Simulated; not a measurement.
**Si on a two-dimensional sheet of NbTeS of the 1H type: a probe moved over the surface at fixed height**

Aim: map the energy of Si on a two-dimensional sheet of NbTeS of the 1H type (3 atoms of substrate and one adsorbate in a 1 × 1 cell) over two coordinates, and find its wells, ridges and stiffness.

Program: an electronic-structure code. Level of theory: DFT PBE+D3(BJ), scalar-relativistic, plane waves, PAW. These are calculated values, not measurements.

2 further runs of the same task are left out: 2 set aside as unsound or not needed.

## (1) Starting point

It takes space group P3m1 (No. 156, trigonal). The conventional cell has a = 3.488 Å, b = 3.488 Å, c = 32.000 Å, α = 90.00°, β = 90.00°, γ = 120.00°. Nb (site symmetry 3m) is surrounded by 3 S at 2.46 Å and 3 Te at 2.81 Å. S (site symmetry 3m) has 3 Nb at 2.46 Å as nearest neighbours. Te (site symmetry 3m) has 3 Nb at 2.81 Å as nearest neighbours.

Coordinates:

```xyz
3
Lattice="3.4877 0.0000 0.0000 -1.7439 3.0205 0.0000 0.0000 0.0000 32.0000" Properties=species:S:1:pos:R:3 pbc="T T T"
Nb    0.0000    0.0000   16.1825
S     0.0000    2.0136   17.5976
Te    0.0000    2.0136   14.2199
```

This sheet was relaxed beforehand with the same method; its gap on the mesh is none (metal).

## (2) Setting up the map

Atoms count from 1 in the order of the input.

Si is moved over the surface cell at a fixed height above a rigid substrate; the origin of the map has the adsorbate above S2; the height is held at 3.00 Å.

The axes are (1) position of Si4 along the first surface vector, from above S2: 6 values from 0.000 to 0.833, periodic; (2) position of Si4 along the second surface vector, from above S2: 6 values from 0.000 to 0.833, periodic.

Nothing else is relaxed. Points are written as (first, second).

The two vectors of the plane (Å): (3.488, 0.000, 0.000); (-1.744, 3.021, 0.000).

Of the runs on the grid, 8 are shown in the steps below; the others differ only in the two coordinates.

## (3) Grid point (0/6, 0/6) of the map's two axes

A dipole layer in the vacuum cancels the field that periodic copies would set up if the slab's two faces differ.

input.yaml reads:

```yaml
crystal:
  lattice:
    - [3.4877320497, 0.0, 0.0]
    - [-1.7438660248, 3.0204645567, 0.0]
    - [0.0, 0.0, 20.3777658882]
  atoms:
    - { symbol: Nb, position: [0.0, 0.0, 0.2926041802] }
    - { symbol: S, position: [0.3333333333, 0.6666666667, 0.3620497914] }
    - { symbol: Te, position: [0.3333333333, 0.6666666667, 0.1962923719] }
    - { symbol: Si, position: [0.3333333333, 0.6666666667, 0.5092690703], spin: 2.0 }
basis:
  ecutwfc: 420
kpoints:
  mp_grid: { grid: [9, 9, 1] }
hamiltonian:
  xc: pbe
  dispersion: d3bj
scf:
  occupations: { method: gaussian, width: 0.1 }
output:
  forces: true
  eigenvalues: true
  populations: true
magnetization:
  spin_polarized: true
efield:
  axis: 3
  dipole_correction: true
  ramp_width: 0.04
```

Launch:

```bash
$ dft run input.yaml --threads 1 --pin off --max-ram 3072MiB --backend cpu --events-out ev --progress --plain --runs-dir out
```

The log of the run, cut to the lines that bear on the results:

```text
Warning: RAYON_NUM_THREADS=1 ignored (pool sized by the plan → 1); use --threads N
[...]
Pseudopotentials: kind: paw
Pseudopotential: Nb, paw, valence charge 13, recommended cutoff 420 eV (normal), Nb.paw
Pseudopotential: S, paw, valence charge 6, recommended cutoff 420 eV (normal), S.paw
Pseudopotential: Te, paw, valence charge 16, recommended cutoff 420 eV (normal), Te.paw
Pseudopotential: Si, paw, valence charge 4, recommended cutoff 420 eV (normal), Si.paw
Functional definition: PBE
[...]
Crystal: 4 atoms, lattice volume = 214.671 Å³
Basis set: ecut = 420 eV, 4167 PW (Γ), exchange–correlation on 48×48×288 points (8 copies of the dense FFT grid, shifted against one another)
Bands: 25, of which v1, the nominal top of the filled ones, is band 20 counted from 1 (19 counted from 0)
Symmetry: 6 space group operations
k-points: 12 of 81 (time reversal used)
[...]
Starting moments: Σ|m| = 2 μB on 1 of 4 sites
[...]
SCF iter   1: F=—  HF=-13072.784120 eV  |F-HF|=—  |Δ(HF+E_count)|=         —  Δρ=2.13e-2 (↑2.13e-2 ↓1.71e-2)  dr2=7.52e0  dr2_m=2.22e-1  M=0.262 μB ∫|m|=0.419 μB  β_m=0.35  ethr=3.10e-3  p=0.000 e·Å  D=3.02e-6 V/Å  ΔV_dip=-0.00 eV  dr2_dipole=1.64e0  V_vac-E_F(+/−)=5.51/5.51 eV  ⟨swp⟩=9.4 [...]
spin=Collinear: LDOS preconditioning applied to the charge; magnetization (m = ρ↑ − ρ↓) channel mixes plain (no charge-response kernel on spin).
[...]
density mixer auto → msr1: a metal under ldos (density of states about μ 0.90 of a free-electron gas's, 12 screened modes)
[...]
WARN: the starting moments were not kept: the SCF closed with an absolute magnetisation of 3.9e-5 μB, where they sum to 2 μB in size (1 site). That is at most 0.1 of that sum. Measured as dr2_m measures the in/out step, that magnetisation stands 1.1e-10 eV from none, at or under the [...]
SCF converged after 14 iterations
Magnetization: -0.0000 μB (19.5000 up, 19.5000 down)
Absolute magnetization: 0.0000 μB (∫|ρ↑−ρ↓|, with the PAW one-centre terms)
Spin contamination: 0.0000 ħ² per cell (⟨S²⟩ above its minimum at these occupations)
Per-site moments (μB) at R_I (Å): [(-3.4083453211661692e-6, 1.0152359659907715), (1.6612527985547537e-7, 1.0152359659907715), (-4.0887897151285946e-7, 1.159897887255329), (-1.659859285585422e-5, 1.237499999857202)]
Free energy (F): -13071.702296 eV
[...]
E sigma→0 (E₀):  -13071.693883 eV
Entropy (-TS):   -0.016826 eV (-4.207 meV/atom)
Fermi energy:    1.503691 eV
Dipole field:    D = 0.035786 V/Å  (p = 0.042455 e·Å, saw-weighted, corrected)
Work function:   Φ+ = 4.1575 eV   Φ− = 4.8868 eV
Levels:          The Fermi level and band energies are counted from a zero that moves with the ramp; work functions are not
[...]
--- Forces (eV/Å), atoms counted from 1 ---
  atom   1  Nb     0.00000000    -0.00000000    -0.32790751
  atom   2  S      0.00000000    -0.00000000     1.06357240
  atom   3  Te    -0.00000000    -0.00000000     0.25656053
  atom   4  Si    -0.00000000     0.00000000    -0.99223335
[...]
--- Band table (eV; the first three rows and the last of 24) ---
[... band rows left out ...]
[...]
--- Löwdin populations: 4 sites ---
  site symbol       q [e]    m [muB]
     0     Nb     12.8315    -0.0000
     1      S      6.0944     0.0000
     2     Te     15.9192    -0.0000
     3     Si      3.9499    -0.0000
  spilling = 0.005256 (of n_electrons = 39.000000)
```

Run time: 18 s. Hardware: 1 thread of Arm Neoverse V2, shared host; peak memory 0.47 GiB.

From the log: work function 4.16 eV (top face), 4.89 eV (bottom face); dipole along +c 0.042 e·Å per cell.

## (4) Grid point (0/6, 2/6) of the map's two axes

Edit input.yaml of step 3 so:

```diff
@@ -9,3 +9,3 @@
     - { symbol: Te, position: [0.3333333333, 0.6666666667, 0.1962923719] }
-    - { symbol: Si, position: [0.3333333333, 0.6666666667, 0.5092690703], spin: 2.0 }
+    - { symbol: Si, position: [0.3333333333, 1.0, 0.5092690703], spin: 2.0 }
 basis:
```

Launch:

```bash
$ dft run input.yaml --threads 1 --pin off --max-ram 3072MiB --backend cpu --events-out ev --progress --plain --runs-dir out
```

The log of the run, cut to the lines that bear on the results:

```text
[...]
WARN: the starting moments were not kept: the SCF closed with an absolute magnetisation of 3.2e-5 μB, where they sum to 2 μB in size (1 site). That is at most 0.1 of that sum. Measured as dr2_m measures the in/out step, that magnetisation stands 7.7e-11 eV from none, at or under the [...]
SCF converged after 17 iterations
Magnetization: -0.0000 μB (19.5000 up, 19.5000 down)
Absolute magnetization: 0.0000 μB (∫|ρ↑−ρ↓|, with the PAW one-centre terms)
Spin contamination: 0.0000 ħ² per cell (⟨S²⟩ above its minimum at these occupations)
Per-site moments (μB) at R_I (Å): [(6.611838403256676e-6, 1.0152359659141936), (1.4946531318804895e-6, 1.0152359659141936), (2.744135865962457e-7, 1.159897887188302), (-1.0809224581285763e-5, 1.3271725852342051)]
Free energy (F): -13071.470190 eV
[...]
E sigma→0 (E₀):  -13071.461274 eV
Entropy (-TS):   -0.017831 eV (-4.458 meV/atom)
Fermi energy:    1.463327 eV
Dipole field:    D = 0.032507 V/Å  (p = 0.038564 e·Å, saw-weighted, corrected)
Work function:   Φ+ = 4.2533 eV   Φ− = 4.9157 eV
Levels:          The Fermi level and band energies are counted from a zero that moves with the ramp; work functions are not
[...]
--- Forces (eV/Å), atoms counted from 1 ---
  atom   1  Nb    -0.08787259    -0.00914462    -0.20974731
  atom   2  S     -0.06523821     0.21229337     0.66640269
  atom   3  Te     0.01001795     0.00836040     0.16637294
  atom   4  Si     0.14309152    -0.21150708    -0.62302391
[...]
--- Band table (eV; the first three rows and the last of 82) ---
  k-point 0 ↑: bands = ["-53.4733", "-34.8704", "-34.8700", "-34.8060", "-34.8025", "-34.7911", "-29.5886", "-29.4818", "-29.4660", "-12.0891", "-10.4420", "-6.7799", "-3.7572", "-1.4418", "-1.4266", "-0.8643", "0.6744", "1.0844", "1.0946", "2.6898", "4.2205", "4.2417", "4.9277", [...]
--- Löwdin populations: 4 sites ---
  site symbol       q [e]    m [muB]
     0     Nb     12.8176     0.0000
     1      S      6.1230     0.0000
     2     Te     15.9198     0.0000
     3     Si      3.9335    -0.0000
  spilling = 0.005283 (of n_electrons = 39.000000)
```

Wall time 67 s (1 thread of Arm Neoverse V2, shared host); peak memory 0.65 GiB.

Read from this run: work function 4.25 eV (top face), 4.92 eV (bottom face); dipole along +c 0.039 e·Å per cell.

## (5) Point (2/6, 4/6) of the map's two axes

Edit input.yaml of step 4 so:

```diff
@@ -9,3 +9,3 @@
     - { symbol: Te, position: [0.3333333333, 0.6666666667, 0.1962923719] }
-    - { symbol: Si, position: [0.3333333333, 1.0, 0.5092690703], spin: 2.0 }
+    - { symbol: Si, position: [0.6666666667, 1.3333333333, 0.5092690703], spin: 2.0 }
 basis:
```

Launch:

```bash
$ dft run input.yaml --threads 1 --pin off --max-ram 3072MiB --backend cpu --events-out ev --progress --plain --runs-dir out
```

The log of the run, cut to the lines that bear on the results:

```text
Warning: RAYON_NUM_THREADS=1 ignored (pool sized by the plan → 1); use --threads N
[...]
[... 6 set-up lines as earlier in the session ...]
[...]
Crystal: 4 atoms, lattice volume = 214.671 Å³
Basis set: ecut = 420 eV, 4167 PW (Γ), exchange–correlation on 48×48×288 points (8 copies of the dense FFT grid, shifted against one another)
Bands: 25, of which v1, the nominal top of the filled ones, is band 20 counted from 1 (19 counted from 0)
[... 1 set-up line as earlier in the session ...]
k-points: 12 of 81 (time reversal used)
[...]
Starting moments: Σ|m| = 2 μB on 1 of 4 sites
[...]
WARN: the starting moments were not kept: the SCF closed with an absolute magnetisation of 1.3e-5 μB, where they sum to 2 μB in size (1 site). That is at most 0.1 of that sum. Measured as dr2_m measures the in/out step, that magnetisation stands 1.4e-11 eV from none, at or under the [...]
Per-site moments (μB) at R_I (Å): [(4.21224894776695e-6, 1.0152359659907715), (4.499059388662157e-7, 1.0152359659907715), (2.1271947757032952e-7, 1.159897887255329), (-2.777013048571804e-6, 1.4386894705171183)]
Free energy (F): -13071.372999 eV
[...]
E sigma→0 (E₀):  -13071.364618 eV
Entropy (-TS):   -0.016761 eV (-4.190 meV/atom)
Fermi energy:    1.406338 eV
Dipole field:    D = 0.028081 V/Å  (p = 0.033313 e·Å, saw-weighted, corrected)
Work function:   Φ+ = 4.3743 eV   Φ− = 4.9465 eV
Levels:          The Fermi level and band energies are counted from a zero that moves with the ramp; work functions are not
[...]
--- Forces (eV/Å), atoms counted from 1 ---
  atom   1  Nb    -0.00000000    -0.00000000    -0.18379923
  atom   2  S      0.00000000    -0.00000000     0.46313112
  atom   3  Te     0.00000000    -0.00000000     0.13351543
  atom   4  Si     0.00000000    -0.00000000    -0.41284543
[...]
--- Band table (eV; the first three rows and the last of 24) ---
[... band rows left out ...]
[...]
--- Löwdin populations: 4 sites ---
  site symbol       q [e]    m [muB]
     0     Nb     12.8073     0.0000
     1      S      6.1390     0.0000
     2     Te     15.9197     0.0000
     3     Si      3.9284    -0.0000
  spilling = 0.005271 (of n_electrons = 39.000000)
```

It took 21 s on 1 thread of Arm Neoverse V2, shared host; peak memory 0.47 GiB.

This gives work function 4.37 eV (top face), 4.95 eV (bottom face); dipole along +c 0.033 e·Å per cell.

## (6) Grid point (4/6, 2/6) of the map's two axes

Edit input.yaml of step 5 so:

```diff
@@ -9,3 +9,3 @@
     - { symbol: Te, position: [0.3333333333, 0.6666666667, 0.1962923719] }
-    - { symbol: Si, position: [0.6666666667, 1.3333333333, 0.5092690703], spin: 2.0 }
+    - { symbol: Si, position: [1.0, 1.0, 0.5092690703], spin: 2.0 }
 basis:
```

Launch:

```bash
$ dft run input.yaml --threads 1 --pin off --max-ram 3072MiB --backend cpu --events-out ev --progress --plain --runs-dir out
```

The log of the run, cut to the lines that bear on the results:

```text
[...]
WARN: the starting moments were not kept: the SCF closed with an absolute magnetisation of 4.3e-5 μB, where they sum to 2 μB in size (1 site). That is at most 0.1 of that sum. Measured as dr2_m measures the in/out step, that magnetisation stands 2.0e-10 eV from none, at or under the [...]
SCF converged after 18 iterations
Magnetization: -0.0000 μB (19.5000 up, 19.5000 down)
Absolute magnetization: 0.0000 μB (∫|ρ↑−ρ↓|, with the PAW one-centre terms)
Spin contamination: 0.0000 ħ² per cell (⟨S²⟩ above its minimum at these occupations)
Per-site moments (μB) at R_I (Å): [(-1.7216765507889427e-5, 1.0152359659907715), (-1.4432766697736631e-6, 1.0152359659907715), (-1.191672113671513e-6, 1.159897887255329), (-4.138810800590257e-6, 1.4386894705171183)]
Free energy (F): -13071.326550 eV
[...]
E sigma→0 (E₀):  -13071.316458 eV
Entropy (-TS):   -0.020185 eV (-5.046 meV/atom)
Fermi energy:    1.456287 eV
Dipole field:    D = 0.031568 V/Å  (p = 0.037451 e·Å, saw-weighted, corrected)
Work function:   Φ+ = 4.2795 eV   Φ− = 4.9228 eV
Levels:          The Fermi level and band energies are counted from a zero that moves with the ramp; work functions are not
[...]
--- Forces (eV/Å), atoms counted from 1 ---
  atom   1  Nb     0.00000000    -0.00000000    -0.11856618
  atom   2  S      0.00000000    -0.00000000     0.41626332
  atom   3  Te     0.00000000    -0.00000000     0.11074724
  atom   4  Si     0.00000000     0.00000000    -0.40844071
[...]
--- Band table (eV; the first three rows and the last of 24) ---
  k-point 0 ↑: bands = ["-53.5089", "-34.8869", "-34.8869", "-34.8187", "-34.8187", "-34.8051", "-29.6356", "-29.5015", "-29.5015", "-12.0523", "-10.4514", "-6.7855", "-3.7294", "-1.4218", "-1.4218", "-0.8477", "0.6581", "1.0654", "1.0654", "2.6381", "4.2423", "4.2423", "4.9115", [...]
--- Löwdin populations: 4 sites ---
  site symbol       q [e]    m [muB]
     0     Nb     12.8079    -0.0000
     1      S      6.1416    -0.0000
     2     Te     15.9218    -0.0000
     3     Si      3.9192    -0.0000
  spilling = 0.005371 (of n_electrons = 39.000000)
```

Wall time 23 s (1 thread of Arm Neoverse V2, shared host); peak memory 0.47 GiB.

From the log: work function 4.28 eV (top face), 4.92 eV (bottom face); dipole along +c 0.037 e·Å per cell.

## (7) The run at (0/6, 1/6) of the map's two axes

Edit input.yaml of step 6 so:

```diff
@@ -9,3 +9,3 @@
     - { symbol: Te, position: [0.3333333333, 0.6666666667, 0.1962923719] }
-    - { symbol: Si, position: [1.0, 1.0, 0.5092690703], spin: 2.0 }
+    - { symbol: Si, position: [0.3333333333, 0.8333333333, 0.5092690703], spin: 2.0 }
 basis:
```

Launch:

```bash
$ dft run input.yaml --threads 1 --pin off --max-ram 3072MiB --backend cpu --events-out ev --progress --plain --runs-dir out
```

The log of the run, cut to the lines that bear on the results:

```text
[...]
WARN: the starting moments were not kept: the SCF closed with an absolute magnetisation of 2.3e-5 μB, where they sum to 2 μB in size (1 site). That is at most 0.1 of that sum. Measured as dr2_m measures the in/out step, that magnetisation stands 5.2e-11 eV from none, at or under the [...]
SCF converged after 16 iterations
Magnetization: -0.0000 μB (19.5000 up, 19.5000 down)
Absolute magnetization: 0.0000 μB (∫|ρ↑−ρ↓|, with the PAW one-centre terms)
Spin contamination: 0.0000 ħ² per cell (⟨S²⟩ above its minimum at these occupations)
Per-site moments (μB) at R_I (Å): [(4.796703982221566e-7, 1.0152359659141936), (7.189973875438235e-7, 1.0152359659141936), (-2.5210560146215524e-8, 1.159897887188302), (-1.1859065247186981e-5, 1.2605163445785799)]
Free energy (F): -13071.627831 eV
[...]
E sigma→0 (E₀):  -13071.619175 eV
Entropy (-TS):   -0.017311 eV (-4.328 meV/atom)
Fermi energy:    1.494255 eV
Dipole field:    D = 0.035049 V/Å  (p = 0.041580 e·Å, saw-weighted, corrected)
Work function:   Φ+ = 4.1803 eV   Φ− = 4.8946 eV
Levels:          The Fermi level and band energies are counted from a zero that moves with the ramp; work functions are not
[...]
--- Forces (eV/Å), atoms counted from 1 ---
  atom   1  Nb    -0.03580957     0.01206392    -0.28888498
  atom   2  S     -0.08763873     0.18911002     0.94210344
  atom   3  Te     0.00206750     0.00202986     0.22720499
  atom   4  Si     0.12138127    -0.20320534    -0.88042431
[...]
--- Band table (eV; the first three rows and the last of 82) ---
  k-point 0 ↑: bands = ["-53.4340", "-34.8425", "-34.8423", "-34.7800", "-34.7772", "-34.7661", "-29.5391", "-29.4474", "-29.4360", "-12.1191", "-10.4235", "-6.7705", "-3.7843", "-1.4409", "-1.4335", "-0.8871", "0.7062", "1.1127", "1.1228", "2.7677", "4.2197", "4.2353", "4.9476", [...]
--- Löwdin populations: 4 sites ---
  site symbol       q [e]    m [muB]
     0     Nb     12.8277     0.0000
     1      S      6.1030     0.0000
     2     Te     15.9193    -0.0000
     3     Si      3.9449    -0.0000
  spilling = 0.005257 (of n_electrons = 39.000000)
```

Wall time 68 s (1 thread of Arm Neoverse V2, shared host); peak memory 0.65 GiB.

Read from this run: work function 4.18 eV (top face), 4.89 eV (bottom face); dipole along +c 0.042 e·Å per cell.

## (8) Point (0/6, 3/6) of the map's two axes

Edit input.yaml of step 7 so:

```diff
@@ -9,3 +9,3 @@
     - { symbol: Te, position: [0.3333333333, 0.6666666667, 0.1962923719] }
-    - { symbol: Si, position: [0.3333333333, 0.8333333333, 0.5092690703], spin: 2.0 }
+    - { symbol: Si, position: [0.3333333333, 1.1666666667, 0.5092690703], spin: 2.0 }
 basis:
```

Launch:

```bash
$ dft run input.yaml --threads 1 --pin off --max-ram 3072MiB --backend cpu --events-out ev --progress --plain --runs-dir out
```

The log of the run, cut to the lines that bear on the results:

```text
Warning: RAYON_NUM_THREADS=1 ignored (pool sized by the plan → 1); use --threads N
[...]
[... 6 set-up lines as earlier in the session ...]
[...]
Crystal: 4 atoms, lattice volume = 214.671 Å³
Basis set: ecut = 420 eV, 4167 PW (Γ), exchange–correlation on 48×48×288 points (8 copies of the dense FFT grid, shifted against one another)
Bands: 25, of which v1, the nominal top of the filled ones, is band 20 counted from 1 (19 counted from 0)
Symmetry: 2 space group operations
k-points: 25 of 81 (time reversal used)
[...]
Starting moments: Σ|m| = 2 μB on 1 of 4 sites
[...]
WARN: the starting moments were not kept: the SCF closed with an absolute magnetisation of 1.1e-5 μB, where they sum to 2 μB in size (1 site). That is at most 0.1 of that sum. Measured as dr2_m measures the in/out step, that magnetisation stands 1.4e-11 eV from none, at or under the [...]
Per-site moments (μB) at R_I (Å): [(8.185801554947739e-7, 1.01523596597322), (9.380478436529011e-8, 1.01523596597322), (-1.2077032938742188e-7, 1.1598978872399666), (-2.569711499118199e-6, 1.4313850277926867)]
Free energy (F): -13071.387818 eV
[...]
E sigma→0 (E₀):  -13071.379113 eV
Entropy (-TS):   -0.017409 eV (-4.352 meV/atom)
Fermi energy:    1.438147 eV
Dipole field:    D = 0.030619 V/Å  (p = 0.036325 e·Å, saw-weighted, corrected)
Work function:   Φ+ = 4.3080 eV   Φ− = 4.9320 eV
Levels:          The Fermi level and band energies are counted from a zero that moves with the ramp; work functions are not
[...]
--- Forces (eV/Å), atoms counted from 1 ---
  atom   1  Nb    -0.09540459    -0.05508187    -0.16077335
  atom   2  S      0.04726474     0.02728831     0.50206932
  atom   3  Te     0.01959050     0.01131058     0.13581819
  atom   4  Si     0.02854898     0.01648276    -0.47710994
[...]
--- Band table (eV; the first three rows and the last of 50) ---
[... band rows left out ...]
[...]
--- Löwdin populations: 4 sites ---
  site symbol       q [e]    m [muB]
     0     Nb     12.8105     0.0000
     1      S      6.1346     0.0000
     2     Te     15.9205    -0.0000
     3     Si      3.9274    -0.0000
  spilling = 0.005308 (of n_electrons = 39.000000)
```

It took 45 s on 1 thread of Arm Neoverse V2, shared host; peak memory 0.55 GiB.

This gives work function 4.31 eV (top face), 4.93 eV (bottom face); dipole along +c 0.036 e·Å per cell.

(Continued in part 2 of 2.)
